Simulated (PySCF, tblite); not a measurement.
**C3H10P2Se: geometry, infrared bands and NMR shifts**

Aim: predict the infrared bands and NMR shifts of C3H10P2Se (`CP(C)(=[Se])CP`).

Computed with tblite 0.8.0 and PySCF 2.14.0, with density-fitted response routines of our own, on a single molecule in the gas phase. Atoms are numbered from 0 throughout.

**1. Starting geometry**

16 atoms, charge 0, multiplicity 1; geometry from: force field or distance geometry start.

Bonds of the start (Å): C0–P1 1.80, P1–C2 1.82, P1–Se3 2.20, P1–C4 1.83, C4–P5 1.84, C0–H6 1.11, C0–H7 1.11, C0–H8 1.11, C2–H9 1.11, C2–H10 1.11, C2–H11 1.11, C4–H12 1.09, C4–H13 1.12, P5–H14 1.45, P5–H15 1.44.

**2. Optimising the geometry with GFN2-xTB**

Job settings and geometry (Å):

```
{"job": {"kind": "relax", "xc": "GFN2-xTB", "basis": "xTB"}, "charge": 0, "multiplicity": 1}
C     -0.808200     1.699100    -0.081800
P     -0.600200    -0.051400     0.270200
C     -1.670900    -1.094500    -0.760300
Se    -0.661300    -0.579800     2.404800
C      1.082000    -0.543400    -0.239200
P      2.336800     0.177900     0.898100
H     -1.408100     1.887400    -0.991200
H      0.180600     2.183700    -0.241200
H     -1.316700     2.231800     0.753200
H     -1.484400    -2.154800    -0.471800
H     -2.735400    -0.819300    -0.609300
H     -1.328300    -0.927700    -1.805600
H      1.174700    -0.211000    -1.276700
H      1.106000    -1.655500    -0.149100
H      2.566300    -0.651200     2.068600
H      3.559600     0.517700     0.219700
```

Run with:

```sh
> OMP_NUM_THREADS=1 python probes_run.py task.json out
```

This one command runs all jobs of the session in turn.

Standard output:

```text
step      E/eV     max force
  0    -536.15492    3.299
  1    -536.57704    2.544
  2    -536.94037    1.637
  3    -537.09325    1.440
  4    -537.27571    0.971
  5    -537.31494    0.743
  6    -537.37236    0.481
  7    -537.38800    0.394
  8    -537.41236    0.321
  9    -537.42365    0.311
 10    -537.43745    0.320
 11    -537.44396    0.287
 12    -537.45282    0.271
 13    -537.45932    0.241
 14    -537.46375    0.153
 15    -537.46625    0.165
 16    -537.46860    0.148
 17    -537.47167    0.154
 18    -537.47536    0.167
 19    -537.47895    0.177
 20    -537.48227    0.177
 21    -537.48550    0.164
 22    -537.48832    0.163
 23    -537.49051    0.124
 24    -537.49199    0.075
 25    -537.49307    0.085
 26    -537.49419    0.094
 27    -537.49552    0.112
 28    -537.49719    0.102
 29    -537.49943    0.134
 30    -537.50234    0.145
 31    -537.50527    0.138
 32    -537.50738    0.121
 33    -537.50908    0.118
 34    -537.51135    0.123
 35    -537.51447    0.186
 36    -537.51751    0.227
 37    -537.52066    0.164
 38    -537.52305    0.103
 39    -537.52459    0.092
 40    -537.52728    0.130
 41    -537.53008    0.142
 42    -537.53203    0.092
 43    -537.53280    0.102
 44    -537.53406    0.114
 45    -537.53558    0.103
 46    -537.53820    0.077
 47    -537.53949    0.077
 48    -537.54034    0.092
 49    -537.54176    0.112
 50    -537.54326    0.100
 51    -537.54456    0.076
 52    -537.54543    0.118
 53    -537.54610    0.093
 54    -537.54673    0.083
 55    -537.54741    0.060
 56    -537.54774    0.065
 57    -537.54825    0.056
 58    -537.54875    0.075
 59    -537.54946    0.068
 60    -537.55026    0.089
 61    -537.55126    0.112
 62    -537.55244    0.105
 63    -537.55372    0.109
 64    -537.55484    0.084
 65    -537.55576    0.102
 66    -537.55644    0.150
 67    -537.55762    0.112
 68    -537.55914    0.102
 69    -537.56141    0.088
 70    -537.56274    0.092
 71    -537.56442    0.090
 72    -537.56551    0.091
 73    -537.56560    0.149
 74    -537.56676    0.062
 75    -537.56715    0.054
 76    -537.56785    0.052
 77    -537.56845    0.048
 78    -537.56953    0.056
 79    -537.57056    0.056
 80    -537.57123    0.063
 81    -537.57153    0.057
 82    -537.57171    0.070
 83    -537.57205    0.047
 84    -537.57269    0.033
 85    -537.57314    0.037
 86    -537.57342    0.040
 87    -537.57361    0.036
 88    -537.57385    0.035
 89    -537.57409    0.028
 90    -537.57426    0.024
 91    -537.57438    0.029
 92    -537.57450    0.031
 93    -537.57470    0.033
 94    -537.57502    0.042
 95    -537.57539    0.035
 96    -537.57563    0.026
 97    -537.57574    0.024
 98    -537.57581    0.023
 99    -537.57590    0.021
100    -537.57601    0.028
101    -537.57611    0.024
102    -537.57620    0.027
103    -537.57626    0.019
104    -537.57631    0.015
105    -537.57636    0.014
106    -537.57643    0.015
107    -537.57649    0.016
108    -537.57656    0.022
109    -537.57661    0.026
110    -537.57666    0.026
111    -537.57671    0.021
112    -537.57676    0.012
113    -537.57678    0.006
```

Relaxation path: (not every step is listed)

```tsv
step	energy from step 0 (eV)	largest force (eV/Å)
0	0.0000	3.2990
1	-0.4221	2.5443
2	-0.7855	1.6367
3	-0.9383	1.4395
4	-1.1208	0.9710
5	-1.1600	0.7427
6	-1.2174	0.4808
7	-1.2331	0.3940
8	-1.2574	0.3206
18	-1.3204	0.1671
28	-1.3423	0.1016
38	-1.3681	0.1031
48	-1.3854	0.0923
58	-1.3938	0.0747
68	-1.4042	0.1021
78	-1.4146	0.0564
88	-1.4189	0.0348
98	-1.4209	0.0228
108	-1.4216	0.0222
109	-1.4217	0.0260
110	-1.4217	0.0256
111	-1.4218	0.0215
112	-1.4218	0.0124
113	-1.4219	0.0059
```

Distances of close pairs at the start and the end, largest changes first:

```tsv
bond	before (Å)	after (Å)	change (Å)
P1–Se3	2.200	2.091	-0.109
P5–H14	1.453	1.392	-0.061
P5–H15	1.439	1.392	-0.047
C0–P1	1.798	1.828	+0.031
C4–P5	1.841	1.867	+0.027
C2–H9	1.115	1.089	-0.025
C2–H11	1.113	1.088	-0.025
C0–H8	1.113	1.090	-0.024
```

The next job starts from the end point, and lists it.

**3. Harmonic vibrations with GFN2-xTB**

Job settings and geometry (Å):

```
{"job": {"kind": "ir", "xc": "GFN2-xTB", "basis": "xTB"}, "charge": 0, "multiplicity": 1}
C     -0.747514     1.624216     0.042503
P     -0.513096    -0.154434     0.395076
C     -1.679707    -1.012529    -0.726853
Se    -0.759555    -0.679265     2.404462
C      1.150910    -0.571235    -0.284613
P      2.418567     0.603628     0.422113
H     -0.518705     1.853586    -0.996391
H     -0.092405     2.192574     0.702461
H     -1.782771     1.879202     0.268123
H     -1.526411    -2.086423    -0.626599
H     -2.690908    -0.775992    -0.397951
H     -1.541821    -0.707463    -1.762020
H      1.135538    -0.473052    -1.374019
H      1.373230    -1.606480    -0.012460
H      2.263900     0.163300     1.733353
H      3.503150    -0.240689     0.201403
```

Standard output:

```text
mode    cm-1     km/mol
  1      51.4      3.40
  2     112.8      0.97
  3     130.9      3.31
  4     149.4      6.56
  5     166.3      1.24
  6     168.6      3.66
  7     184.2      0.50
  8     215.2      7.00
  9     224.4      1.28
 10     263.0      3.38
 11     451.1     10.69
 12     642.3     35.18
 13     664.2      0.45
 14     720.6     41.57
 15     735.7     75.87
 16     743.6     30.09
 17     803.0     47.81
 18     813.0      8.04
 19     829.8     34.94
 20     884.8     63.32
 21     888.2    190.27
 22     903.4    132.26
 23    1030.2     27.51
 24    1109.9      1.47
 25    1127.5      5.14
 26    1302.9     17.88
 27    1306.3     13.12
 28    1375.5      2.50
 29    1402.2      1.96
 30    1412.8      3.87
 31    1417.6      4.42
 32    1429.4      3.42
 33    2297.2     69.04
 34    2350.1    111.04
 35    2926.2      6.55
 36    2932.9      4.67
 37    2990.6      2.56
 38    2994.1      3.93
 39    2997.4      0.59
 40    3001.9      5.64
 41    3004.4      4.14
 42    3009.8     25.63
```

The strongest bands and the atoms that carry them (share of the mass-weighted mode):

```tsv
cm⁻¹	km/mol	atoms
721	41.6	P1 21 %, C2 18 %, C4 14 %, C0 13 %
736	75.9	C4 22 %, C2 17 %, P1 15 %
803	47.8	H9 17 %, H7 14 %, H15 13 %, P1 13 %
885	63.3	H7 20 %, H15 13 %, H8 12 %, C0 10 %
888	190.3	H15 14 %, H10 13 %, P1 13 %
903	132.3	H15 24 %, H14 13 %, C4 11 %
2297	69.0	H15 59 %, H14 38 %
2350	111.0	H14 59 %, H15 38 %
```

**4. Nuclear shieldings: PBE0/pcSseg-1**

The job, as its differences from that of step 3:

```diff
@@ -1,2 +1,2 @@
-{"job": {"kind": "ir", "xc": "GFN2-xTB", "basis": "xTB"}, "charge": 0, "multiplicity": 1}
+{"job": {"kind": "nmr", "xc": "PBE0", "basis": "pcSseg-1"}, "charge": 0, "multiplicity": 1}
 C     -0.747514     1.624216     0.042503
```

Level: GIAO PBE0/pcSseg-1 NMR shielding, non-relativistic, gas phase.

Standard output:

```text
coarse grid: 60416 points
cycle   1  E = -3203.5771041109  dE = -4.851e-01  |g| = 7.325e-01  |ddm| = 3.722e+00
cycle   2  E = -3203.5767478724  dE =  3.562e-04  |g| = 4.903e-01  |ddm| = 1.454e+00
cycle   3  E = -3203.6246450827  dE = -4.790e-02  |g| = 2.093e-01  |ddm| = 1.051e+00
cycle   4  E = -3203.6358137967  dE = -1.117e-02  |g| = 4.985e-02  |ddm| = 3.527e-01
cycle   5  E = -3203.6363006569  dE = -4.869e-04  |g| = 1.482e-02  |ddm| = 7.871e-02
cycle   6  E = -3203.6363666636  dE = -6.601e-05  |g| = 1.951e-03  |ddm| = 2.499e-02
cycle   7  E = -3203.6363675334  dE = -8.698e-07  |g| = 9.351e-04  |ddm| = 3.595e-03
final grid: 124272 points
cycle   8  E = -3203.6364417719  dE =  1.226e-07  |g| = 1.243e-03  |ddm| = 3.358e-03
cycle   9  E = -3203.6364414083  dE =  3.636e-07  |g| = 1.700e-03  |ddm| = 3.041e-03
cycle  10  E = -3203.6364421887  dE = -7.805e-07  |g| = 9.269e-05  |ddm| = 1.762e-03
cycle  11  E = -3203.6364421904  dE = -1.715e-09  |g| = 6.386e-06  |ddm| = 1.088e-04
cycle  12  E = -3203.6364421904  dE = -2.274e-12  |g| = 2.895e-06  |ddm| = 1.478e-05
converged SCF energy = -3203.6364421904

GIAO shielding tensors (ppm)
atom      isotropic    diamagn.    paramagn.     s11        s22        s33       span
  0 C      161.301     255.585     -94.284    144.455    150.873    188.575     44.119
  1 P      286.391     965.490    -679.098    209.599    240.416    409.159    199.559
  2 C      156.647     254.982     -98.335    136.450    144.934    188.557     52.107
  3 Se    2148.541    3001.111    -852.570   1993.235   2074.627   2377.760    384.525
  4 C      160.014     260.594    -100.581    137.450    151.509    191.082     53.632
  5 P      526.461     965.593    -439.132    475.922    504.454    599.006    123.084
  6 H       30.318      31.602      -1.284     25.897     27.112     37.944     12.047
  7 H       29.552      30.268      -0.716     25.447     29.096     34.112      8.665
  8 H       30.064      30.182      -0.118     26.364     27.942     35.886      9.522
  9 H       29.815      30.622      -0.806     26.436     27.680     35.330      8.894
 10 H       29.814      30.038      -0.225     25.905     27.781     35.755      9.849
 11 H       30.136      31.673      -1.538     25.449     27.420     37.537     12.088
 12 H       29.969      33.662      -3.692     24.533     28.907     36.468     11.934
 13 H       29.296      33.115      -3.819     24.444     28.571     34.873     10.428
 14 H       27.946      29.350      -1.404     21.086     29.716     33.034     11.948
 15 H       29.047      28.902       0.145     23.534     26.085     37.522     13.988
```

It took 29 s on 1 thread of Arm Neoverse V2, shared host; peak memory 0.99 GiB.

The references, computed at this level on geometries of the same kind, shield at (ppm): ¹H TMS 31.72, ¹³C TMS 186.9, ³¹P H3PO4 318.4, ⁷⁷Se Me2Se 1758. Their shielding less the atom's gives the shift. The references are single molecules in the gas phase, so shifts against H2O, NH3, PH3, H3PO4 or CFCl3 are not on the usual liquid scales and can be off by tens of ppm. Atoms listed in one row are averaged.

```tsv
atoms	environment	σ (ppm)	δ (ppm)
C0, C2	methyl carbon bonded to P	159.0	28.0
C4	sp3 CH2 bonded to 2 P	160.0	26.9
H14, H15	hydrogen on a phosphorus bonded to C	28.50	3.22
H12, H13	hydrogen on an sp3 CH2 bonded to 2 P	29.63	2.08
H6, H7, H8, H9, H10, H11	hydrogen on a methyl carbon bonded to P	29.95	1.77
P1	phosphorus bonded to 3 C, Se	286.4	32.0
P5	phosphorus bonded to C, 2 H	526.5	-208.1
Se3	selenium bonded to P	2149	-390
```

The run also stored atomic charges by several schemes (e):

```tsv
atoms	Mulliken	IAO	Hirshfeld	ESP fit
C0, C2	-0.41	-0.65	-0.16	-0.80
P1	0.30	1.04	0.34	0.34
Se3	-0.41	-0.60	-0.33	-0.33
C4	-0.60	-0.66	-0.15	-0.32
P5	0.08	0.17	0.08	-0.24
```

Mayer bond orders: C0–P1 0.95, P1–C2 0.96, P1–Se3 1.57, P1–C4 0.90, C4–P5 0.96.

**5. What came out**

```
                                                               quantity                 value
                              strongest single infrared mode (GFN2-xTB)  888 cm⁻¹, 190 km/mol
                                           zero-point energy (GFN2-xTB)         74.6 kcal/mol
¹³C shifts against TMS (PBE0/pcSseg-1, means over atoms taken as alike)        28.0, 26.9 ppm
 ¹H shifts against TMS (PBE0/pcSseg-1, means over atoms taken as alike)  3.22, 2.08, 1.77 ppm
                               ³¹P shifts against H3PO4 (PBE0/pcSseg-1)      32.0, -208.1 ppm
                              ⁷⁷Se shifts against Me2Se (PBE0/pcSseg-1)              -390 ppm
```

**Reading.** Relaxing lowered the energy by 1.422 eV in 113 steps; the close pair that moved most is P1–Se3, from 2.200 to 2.091 Å. No mode is imaginary among the 42: a minimum at this level. Unscaled tight-binding wavenumbers are off by several per cent, some by more. Its intensities can rank the bands wrongly. At PBE0/pcSseg-1: Shielding is most anisotropic at Se3 (span 385 ppm, paramagnetic term -853 ppm). Spin-orbit coupling is left out, which matters for shieldings and couplings at and beside the heavy atoms.
